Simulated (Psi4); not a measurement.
# [SiF3]− (SMILES F[Si-](F)F) at wB97X/aug-cc-pVDZ

What is the energy change on altering one bond length of [SiF3]− at wB97X/aug-cc-pVDZ? 

Program for the calculation: Psi4 1.11.

### 1 The structure to begin with

[SiF3]− has 4 atoms, charge -1, and is taken as a singlet. As SMILES, `F[Si-](F)F`. The shape is that of a GFN2-xTB optimisation.

Bond lengths: Si1–F2 1.693 Å, Si1–F3 1.696 Å, Si1–F4 1.697 Å. Angles: F2–Si1–F3 93.7°, F2–Si1–F4 93.6°, F3–Si1–F4 93.7°.

### 2 A single-point energy at wB97X/aug-cc-pVDZ

Input file f3si.dat:

```
memory 1600 MB

molecule geom {
  -1 1
  Si    -0.004470     0.005770     0.685050
  F      1.428310    -0.030960    -0.216950
  F     -0.687310     1.250250    -0.242810
  F     -0.736530    -1.225060    -0.225300
  symmetry c1
}

set {
  basis aug-cc-pVDZ
  puream true
  e_convergence 1e-09
  d_convergence 1e-08
  scf_type pk
  dft_radial_points 99
  dft_spherical_points 590
}

result, w = energy('wb97x', return_wfn=True)
oeprop(w, 'MULLIKEN_CHARGES', 'DIPOLE', 'MAYER_INDICES')
```

The run is started by

```bash
$ psi4 f3si.dat f3si.out -n 1
```

f3si.out:

```text
[...]
  Running in c1 symmetry.
[...]
  Nuclear repulsion =  169.961163950126291
[...]
  Multiplicity = 1
[...]
  Nalpha       = 21
  Nbeta        = 21
[...]
    Number of basis functions: 96
[...]
   @RKS iter   1:  -589.04389529705054   -9.34271e-01   7.16963e-03 ADIIS/DIIS
[...]
   @RKS iter  11:  -589.21127389566254   -2.31921e-11   7.96645e-09 DIIS
[...]
    Orbital Energies [Eh]
    ---------------------
    Doubly Occupied:
       1A    -66.004238     2A    -24.529820     3A    -24.529443
       4A    -24.529143     5A     -5.234071     6A     -3.592060
       7A     -3.592050     8A     -3.585974     9A     -1.096442
      10A     -1.065965    11A     -1.065348    12A     -0.461819
      13A     -0.375131    14A     -0.374924    15A     -0.353179
      16A     -0.327010    17A     -0.326894    18A     -0.291999
      19A     -0.291689    20A     -0.282938    21A     -0.129209
[...]
  @RKS Final Energy:  -589.21127389566254
   => Energetics <=
    Nuclear Repulsion Energy =            169.9611639501262914
    One-Electron Energy =               -1168.0228339470913852
    Two-Electron Energy =                 447.6672086865101505
    DFT Exchange-Correlation Energy =     -38.8168125852075718
    Empirical Dispersion Energy =           0.0000000000000000
    VV10 Nonlocal Energy =                  0.0000000000000000
    Total Energy =                       -589.2112738956625435
[...]
 Multipole Moments:
 ------------------------------------------------------------------------------------
     Multipole            Electronic (a.u.)      Nuclear  (a.u.)        Total (a.u.)
 ------------------------------------------------------------------------------------
 L = 1.  Multiply by 2.5417464519 to convert [e a0] to [Debye]
 Dipole X            :          0.0125941           -0.0056406            0.0069535
 Dipole Y            :         -0.0065204            0.0072811            0.0007606
 Dipole Z            :         -1.0516166            0.8644599           -0.1871567
 Magnitude           :                                                    0.1872874
[...]
  Mulliken Charges: (a.u.)
   Center  Symbol    Alpha    Beta     Spin     Total
       1    SI     6.61259  6.61259  0.00000  0.77481
       2     F     4.79575  4.79575  0.00000 -0.59149
       3     F     4.79579  4.79579  0.00000 -0.59158
       4     F     4.79587  4.79587  0.00000 -0.59174
   Total alpha = 21.00000, Total beta = 21.00000, Total charge = -1.00000
  Mayer Bond Indices:
[...]
```

Wall time 25 s (1 thread of Intel Xeon Platinum 8259CL at 2.50GHz (Skylake/Cascade Lake), shared host); peak memory 0.82 GiB.

### 3 The distorted shape: energy and gradient at wB97X/aug-cc-pVDZ

Input file input.dat:

```
memory 1600 mb

molecule geom {
  -1 1
  Si    -0.720867     0.024135     1.136054
  F      1.428310    -0.030960    -0.216950
  F     -1.403707     1.268615     0.208194
  F     -1.452927    -1.206695     0.225704
  symmetry c1
}

set globals {
  puream true
  e_convergence 1e-09
  d_convergence 1e-08
  scf_type pk
  dft_radial_points 99
  dft_spherical_points 590
}

E, wfn = gradient('wb97x/aug-cc-pVDZ', return_wfn=True)
oeprop(wfn, 'WIBERG_LOWDIN_INDICES', 'MULLIKEN_CHARGES', 'DIPOLE', title='WB97X')
```

The run is started by

```bash
$ psi4 -i input.dat -o output.dat -n 1
```

output.dat, shortened:

```text
[...]
  Running in c1 symmetry.
[...]
  Nuclear repulsion =  149.436926830919816
[...]
  Multiplicity = 1
[...]
  Nalpha       = 21
  Nbeta        = 21
[...]
    Number of basis functions: 96
[...]
   @RKS iter   1:  -588.92116853783477   -1.16159e+00   8.10915e-03 DIIS/ADIIS
[...]
   @RKS iter  13:  -589.14928184062614   -1.93268e-12   3.11086e-09 DIIS
[...]
  @RKS Final Energy:  -589.14928184062614
   => Energetics <=
    Nuclear Repulsion Energy =            149.4369268309198162
    One-Electron Energy =               -1126.5441010696190460
    Two-Electron Energy =                 426.6750390850701251
    DFT Exchange-Correlation Energy =     -38.7171466869970331
    Empirical Dispersion Energy =           0.0000000000000000
    VV10 Nonlocal Energy =                  0.0000000000000000
    Total Energy =                       -589.1492818406261449
[...]
  -Total Gradient:
     Atom            X                  Y                   Z
    ------   -----------------  -----------------  -----------------
       1       -0.026409332880     0.001167244838     0.035015443439
       2        0.031600422719    -0.000851301858    -0.021976724935
       3       -0.002574417406     0.000779725208    -0.006463254220
       4       -0.002746978300    -0.001087919398    -0.006706023981
[...]
 Multipole Moments:
 ------------------------------------------------------------------------------------
     Multipole            Electronic (a.u.)      Nuclear  (a.u.)        Total (a.u.)
 ------------------------------------------------------------------------------------
 L = 1.  Multiply by 2.5417464519 to convert [e a0] to [Debye]
 Dipole X            :         -1.5686424           -0.2316439           -1.8002863
 Dipole Y            :          0.0339364            0.0130747            0.0470111
 Dipole Z            :         -0.0049587            1.0067391            1.0017804
 Magnitude           :                                                    2.0607777
[...]
  Mulliken Charges: (a.u.)
   Center  Symbol    Alpha    Beta     Spin     Total
       1    SI     6.55012  6.55012  0.00000  0.89977
       2     F     4.89649  4.89649  0.00000 -0.79297
       3     F     4.77665  4.77665  0.00000 -0.55331
       4     F     4.77674  4.77674  0.00000 -0.55349
   Total alpha = 21.00000, Total beta = 21.00000, Total charge = -1.00000
  Wiberg Bond Indices using Orthogonal Lowdin Orbitals:
[...]
```

Run time: 53 s. Hardware: 1 thread of Intel Xeon Platinum 8259CL at 2.50GHz (Skylake/Cascade Lake), shared host; peak memory 0.8 GiB.

### 4 Summary of results

At wB97X/aug-cc-pVDZ:

| quantity | value |
| --- | --- |
| first shape: total energy | -589.21127 Eh |
| first shape: HOMO energy | -3.52 eV |
| first shape: LUMO energy | 5.21 eV |
| first shape: HOMO–LUMO gap (to an unbound level, set by the basis) | 8.73 eV |
| distorted shape: total energy | -589.14928 Eh |
| distorted shape: HOMO energy | -4.80 eV |
| distorted shape: LUMO energy | 4.70 eV |
| distorted shape: HOMO–LUMO gap (to an unbound level, set by the basis) | 9.49 eV |
| distorted shape: largest force on an atom | 2.256 eV/Å |
| energy change with the Si1–F2 bond stretched from 1.693 to 2.540 Å | 1.687 eV |

With the Si1–F2 bond stretched from 1.693 to 2.540 Å the energy rises by 1.69 eV (163 kJ/mol). The first shape isn't relaxed at this level, so the change isn't measured from a minimum. Mulliken charges (first shape) run from -0.59 on F4 to +0.77 on Si1; in a basis this large or diffuse they mean little.
